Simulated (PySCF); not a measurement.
# C2H9CoN2P3Se2+: ligand-field states, part 2 of 2

PySCF 2.14.0. Atoms count from 0. The steps go on from the part before.

### Step 4. Ligand-field states: state-averaged CASSCF (squeeze 0.6)

What the job is given:

```
{"job": {"kind": "lf", "basis": {"metal": "x2c-TZVPall", "ligand": "x2c-SVPall"}, "nevpt": true, "max_cycle": 86}, "charge": 1, "metal": "Co", "open_shell": "d6"}
Co     0.000000     0.000000     0.000000
N      0.000000     0.000000     1.119000
C      0.000000     0.000000     3.035000
Se     0.000000     0.000000     4.815000
N      0.000000     0.000000    -1.865000
C      0.000000     0.000000    -3.035000
Se     0.000000     0.000000    -4.815000
P      2.245000     0.000000     0.000000
H      2.933430     1.241960     0.000000
H      2.933430    -0.620980     1.075569
H      2.933430    -0.620980    -1.075569
P     -1.122500     1.944227     0.000000
H     -1.466715     2.540425     1.241960
H     -0.535245     3.078209    -0.620980
H     -2.398185     2.002640    -0.620980
P     -1.122500    -1.944227     0.000000
H     -1.466715    -2.540425     1.241960
H     -2.398185    -2.002640    -0.620980
H     -0.535245    -3.078209    -0.620980
```

With the program's defaults for keys left out, this is: state-averaged CASSCF of the metal d shell, SC-NEVPT2 on the averaged canonical orbitals, state-interaction spin-orbit coupling.

What it wrote:

```text
basis functions 267, electrons 174, active (6e, 5o)
stage 1: DIIS on the effective Fock matrix, level shift 0.30
cycle   1  E = -7454.8935320753  dE = -7.455e+03  max|g| = 1.839e+00
cycle   2  E = -7457.0591707971  dE = -2.166e+00  max|g| = 1.277e+00
cycle   3  E = -7458.0837243002  dE = -1.025e+00  max|g| = 1.470e+00
cycle   4  E = -7457.8191776298  dE =  2.645e-01  max|g| = 5.343e-01
cycle   5  E = -7458.1859003189  dE = -3.667e-01  max|g| = 3.794e-01
cycle   6  E = -7458.6926838079  dE = -5.068e-01  max|g| = 1.694e-01
cycle   7  E = -7458.6178236537  dE =  7.486e-02  max|g| = 3.768e-01
cycle   8  E = -7458.9877020516  dE = -3.699e-01  max|g| = 4.511e-01
cycle   9  E = -7459.1001896600  dE = -1.125e-01  max|g| = 4.006e-01
cycle  10  E = -7459.0553551385  dE =  4.483e-02  max|g| = 4.169e-01
cycle  11  E = -7458.9581561470  dE =  9.720e-02  max|g| = 4.563e-01
cycle  12  E = -7458.9043894910  dE =  5.377e-02  max|g| = 4.862e-01
cycle  13  E = -7458.8424959573  dE =  6.189e-02  max|g| = 5.317e-01
cycle  14  E = -7458.7314184317  dE =  1.111e-01  max|g| = 5.689e-01
cycle  15  E = -7458.8548754254  dE = -1.235e-01  max|g| = 5.325e-01
stage 2: quasi-Newton rotations from the point of smallest gradient
cycle  17  E = -7458.9530980864  dE = -2.604e-01  max|g| = 2.370e-01
cycle  18  E = -7459.1107182229  dE = -1.576e-01  max|g| = 2.157e-01
cycle  20  E = -7459.2573337394  dE = -1.466e-01  max|g| = 1.447e-01
cycle  21  E = -7459.3815346318  dE = -1.242e-01  max|g| = 1.008e-01
cycle  23  E = -7459.5319876561  dE = -1.505e-01  max|g| = 1.335e-01
cycle  24  E = -7459.6595328048  dE = -1.275e-01  max|g| = 1.094e-01
cycle  26  E = -7459.7724178043  dE = -1.129e-01  max|g| = 1.384e-01
cycle  27  E = -7459.8284678505  dE = -5.605e-02  max|g| = 7.995e-02
cycle  28  E = -7459.8630582645  dE = -3.459e-02  max|g| = 4.841e-02
cycle  30  E = -7459.8781539828  dE = -1.510e-02  max|g| = 4.800e-02
cycle  31  E = -7459.8791147688  dE = -9.608e-04  max|g| = 4.402e-02
cycle  32  E = -7459.8873687406  dE = -8.254e-03  max|g| = 2.214e-02
cycle  33  E = -7459.8904131435  dE = -3.044e-03  max|g| = 2.193e-02
cycle  34  E = -7459.8955099314  dE = -5.097e-03  max|g| = 1.694e-02
cycle  35  E = -7459.9075627346  dE = -1.205e-02  max|g| = 2.625e-02
cycle  37  E = -7459.9122834045  dE = -4.721e-03  max|g| = 3.523e-02
cycle  38  E = -7459.9166291268  dE = -4.346e-03  max|g| = 4.271e-02
cycle  39  E = -7459.9215433774  dE = -4.914e-03  max|g| = 2.183e-02
cycle  40  E = -7459.9241757933  dE = -2.632e-03  max|g| = 9.203e-03
cycle  41  E = -7459.9246562257  dE = -4.804e-04  max|g| = 4.932e-03
cycle  42  E = -7459.9247586792  dE = -1.025e-04  max|g| = 2.900e-03
cycle  43  E = -7459.9247899309  dE = -3.125e-05  max|g| = 1.515e-03
cycle  44  E = -7459.9247940907  dE = -4.160e-06  max|g| = 4.467e-04
cycle  45  E = -7459.9247950220  dE = -9.313e-07  max|g| = 2.522e-04
cycle  46  E = -7459.9247952037  dE = -1.817e-07  max|g| = 1.311e-04
cycle  47  E = -7459.9247952552  dE = -5.146e-08  max|g| = 4.162e-05
cycle  48  E = -7459.9247952674  dE = -1.223e-08  max|g| = 1.688e-05
cycle  49  E = -7459.9247952701  dE = -2.681e-09  max|g| = 1.088e-05
cycle  50  E = -7459.9247952708  dE = -6.639e-10  max|g| = 7.219e-06
converged average energy = -7459.9247952708

 mult deg   label        CASSCF/cm-1   NEVPT2/cm-1
   1   1   1D                  0.0           0.0
   1   1   1G            -218190.7      148452.3
   3   1   3F             -89865.6      163984.9
   3   1   3F            -186932.3      172037.8
   3   1   3F            -186913.3      172400.6
   1   1   1G            -179254.2      174473.8
   1   1   1G            -179222.3      174860.6
   1   1   1D            -124435.5      181277.9
   1   1   1D            -128445.3      186577.8
   1   1   1D            -128419.2      186972.7
   3   1   3F            -136252.9      187051.4
   3   1   3H            -209911.5      203691.1
   3   1   3G            -209603.0      203879.7
   3   1   3G            -209576.2      203930.0
   3   1   3H            -209367.4      205127.1
   1   1   1G            -202430.6      207528.0
   1   1   1G            -205828.4      207744.0
   1   1   1I            -200789.7      210887.0
   1   1   1I            -200784.5      210893.4
   3   1   3F            -101017.7      220179.8
   5   1   5D            -195160.5      221371.0
   5   1   5D            -195139.3      221380.8
   3   1   3G            -142529.8      222259.8
   3   1   3F            -179536.0      222829.3
   3   1   3F            -179544.4      223720.9
   1   1   1I            -173080.4      225539.8
   1   1   1I            -173168.5      225736.5
   3   1   3G            -181893.0      228897.1
   3   1   3G            -181868.5      228958.1
   3   1   3G            -183029.4      229535.7
   3   1   3G            -182970.9      229703.2
   5   1   5D            -186157.3      231338.7
   3   1   3D            -179572.1      231357.1
   3   1   3P            -180599.6      231922.6
   1   1   1G            -177411.8      232863.5
   1   1   1G            -177502.7      233012.5
   1   1   1S            -175184.4      233603.5
   1   1   1F            -174009.2      234737.3
   3   1   3F            -175387.2      236086.5
   3   1   3F            -175369.7      236342.9
   1   1   1G            -170141.5      238773.7
   1   1   1G            -170100.9      238950.5
   3   1   3G            -171886.1      239701.0
   3   1   3F            -169578.3      241101.0
   3   1   3F            -169553.8      241124.8
   3   1   3H            -171176.5      242560.5
   3   1   3H            -171166.4      242578.0
   1   1   1D             -83968.7      242617.3
   3   1   3G            -142281.2      243745.6
   3   1   3F            -166214.2      244180.0
   1   1   1I            -167286.0      244687.9
   3   1   3F            -161741.5      245496.8
   1   1   1I            -164628.7      245501.9
   1   1   1I            -166237.3      246736.2
   1   1   1D            -160070.1      248409.4
   1   1   1D            -160009.4      248444.7
   1   1   1G            -136575.9      249418.7
   1   1   1G            -157202.6      249511.0
   1   1   1G            -157087.6      249513.6
   1   1   1G            -136617.4      249707.0

spin-orbit levels / cm-1
      0.00  x1  1D 1.00
 148439.59  x1  1G 1.00
 163981.02  x1  3F 1.00
 163982.06  x1  3F 1.00
 163982.09  x1  3F 1.00
 172020.60  x1  3F 0.98
 172022.77  x1  3F 0.98
 172030.27  x1  3F 1.00
 172393.01  x1  3F 1.00
 172399.21  x1  3F 0.98
 172400.72  x1  3F 0.98
 174465.66  x1  1G 1.00
 174852.60  x1  1G 1.00
 181257.43  x1  1D 0.99
 186575.37  x1  1D 1.00
 186963.21  x1  1D 0.91 3F 0.09
 187052.64  x1  3F 1.00
 187058.97  x1  3F 0.92 1D 0.08
 187077.36  x1  3F 0.99
 203377.99  x1  3G 0.51 3G 0.45 3H 0.04
 203378.06  x1  3G 0.51 3G 0.45 3H 0.04
 203631.45  x1  3H 0.98
 203663.45  x1  3H 0.93 3G 0.03
 203663.72  x1  3H 0.93 3G 0.04
 203861.09  x1  3G 0.99
 203916.23  x1  3G 1.00
 204381.74  x1  3G 0.49 3G 0.48
 204389.04  x1  3G 0.49 3G 0.48
 205022.04  x1  3H 0.97 1G 0.03
 205157.05  x1  3H 0.97
```

Run time: 1.9 min. Hardware: 1 thread of Arm Neoverse V1, shared host; peak memory 0.91 GiB.

The run ended normally, but its values are not to be used for the molecule: one atom of the first bond was moved so that the bond is 0.6 times as long.

### Step 5. The runs side by side

From the NEVPT2 states (cm⁻¹; the spread is that of the fitted one-electron ligand-field levels):

| step | setting | ground state | next state | orbital spread | Racah B | ζ | μ(eff), 300 K |
| --- | --- | --- | --- | --- | --- | --- | --- |
| 2 | as given | 3H | 3F at 3702 | 24246 | 879 | 498 | 3.11 |
| 3 | x2c False | 3H | 3F at 4146 | 24418 | 864 | 502 | 3.09 |

### Step 6. Summary of results

This closing draws on all 2 parts.

```
                                                                 quantity                               value
                    spin-orbit constant ζ (step 2, state-averaged CASSCF)                            498 cm⁻¹
ground multiplicity, μ(eff) at 300 K (step 2, 5 donors at 1.86 to 2.25 Å)                          3, 3.11 μB
ground multiplicity, μ(eff) at 300 K (step 3, 5 donors at 1.86 to 2.25 Å)                          3, 3.09 μB
                                                                     runs  0 failed, 1 ended on unsound input
```

What this shows: In step 2 the ground spin is not settled: NEVPT2 puts multiplicity 3 lowest, 9051 cm⁻¹ below multiplicity 1, and CASSCF favours 5. In step 2, χT goes from 0.04 at 2 K to 1.21 cm³ K/mol at 300 K, as higher levels fill or mix in. In step 3 the ground spin is not settled: NEVPT2 puts multiplicity 3 lowest, 8836 cm⁻¹ below multiplicity 1, and CASSCF favours 5. The bonding is strongly covalent, and an active space of the metal's shell alone is small for it, so these values are rough.
